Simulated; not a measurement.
# NiPt: the cost of one run

Computed with an electronic-structure code (DFT PBE, scalar-relativistic, plane waves, PAW, unless a step's input says otherwise).

2 further runs of the same task are left out: 1 that didn't finish, 1 set aside as unsound or not needed.

## 1. Starting point

It takes space group P4/mmm (No. 123, tetragonal). The conventional cell has a = 2.719 Å, b = 2.719 Å, c = 3.630 Å, α = 90.00°, β = 90.00°, γ = 90.00°. Ni (site symmetry 4/mmm) has 8 Pt at 2.64 Å and 4 Ni at 2.72 Å as nearest neighbours. Pt (site symmetry 4/mmm) has 8 Ni at 2.64 Å and 4 Pt at 2.72 Å as nearest neighbours.

Coordinates:

```cif
data_structure
_symmetry_space_group_name_H-M 'P4/mmm'
_symmetry_Int_Tables_number 123
_cell_length_a 2.7188
_cell_length_b 2.7188
_cell_length_c 3.6296
_cell_angle_alpha 90.000
_cell_angle_beta 90.000
_cell_angle_gamma 90.000
_cell_volume 26.83
loop_
_atom_site_label
_atom_site_type_symbol
_atom_site_symmetry_multiplicity
_atom_site_Wyckoff_symbol
_atom_site_fract_x
_atom_site_fract_y
_atom_site_fract_z
_atom_site_occupancy
Ni1 Ni 1 d 0.50000 0.50000 0.50000 1
Pt1 Pt 1 a 0.00000 0.00000 0.00000 1
```

It goes back to an entry of the Materials Project, which need not be the stable form.

This cell was relaxed beforehand with the same method: volume 13.41 Å³/atom, gap on the mesh none (metal), site moments up to 0.8 μB.

## 2. Plan of the line

The energy is mapped over two normal modes frozen in (zone-centre modes of the cell shown, which folds in the wave vector (0, 0, 1/2) of the primitive cell).

First coordinate, amplitude of mode 4 (77 cm⁻¹), largest displacement: 9 values from −0.265 Å. Second coordinate, amplitude of mode 12 (231 cm⁻¹), largest displacement: 9 values from −0.100 Å.

Nothing else is relaxed (the cell and all other modes fixed). Energies count from the relaxed high-symmetry cell. Points are written as (first, second).

The modes come from a phonon run on the reference cell, made beforehand.

The patterns, per unit of each coordinate (Å):

```
atom      x1     y1     z1     x2     y2      z2
 Ni1   0.000  0.000  0.000  0.000  0.000   1.000
 Ni2   0.000  0.000  0.000  0.000  0.000   1.000
 Pt3   1.000  0.000  0.000  0.000  0.000  -0.301
 Pt4  -1.000  0.000  0.000  0.000  0.000  -0.301
```

## 3. Grid point (−0.133 Å, −0.100 Å)

Input file input.yaml:

```yaml
crystal:
  lattice:
    - [2.7187614201, 0.0, 0.0]
    - [0.0, 2.7187614201, 0.0]
    - [0.0, 0.0, 7.2591174318]
  atoms:
    - { symbol: Ni, position: [0.5, 0.5, 0.2362242207], spin: 0.84 }
    - { symbol: Ni, position: [0.5, 0.5, 0.7362242207], spin: 0.84 }
    - { symbol: Pt, position: [-0.0487354275, 0.0, 0.0041446112], spin: 0.39 }
    - { symbol: Pt, position: [0.0487354275, 0.0, 0.5041446112], spin: 0.39 }
basis:
  ecutwfc: 520.0
kpoints:
  mp_grid: { grid: [16, 16, 6] }
hamiltonian:
  xc: pbe
scf:
  occupations: { method: gaussian, width: 0.15 }
output:
  forces: true
  stress: true
  eigenvalues: true
  populations: true
magnetization:
  spin_polarized: true
```

Command:

```sh
$ dft run input.yaml --threads 4 --pin off --max-ram 8192MiB --backend cpu --events-out ev --progress --plain --runs-dir out
```

**Question.** How long does this run take on 4 threads of Arm Neoverse V2, shared host, and how much memory does it need?

About 77 s, with a peak of 1.5 GiB.
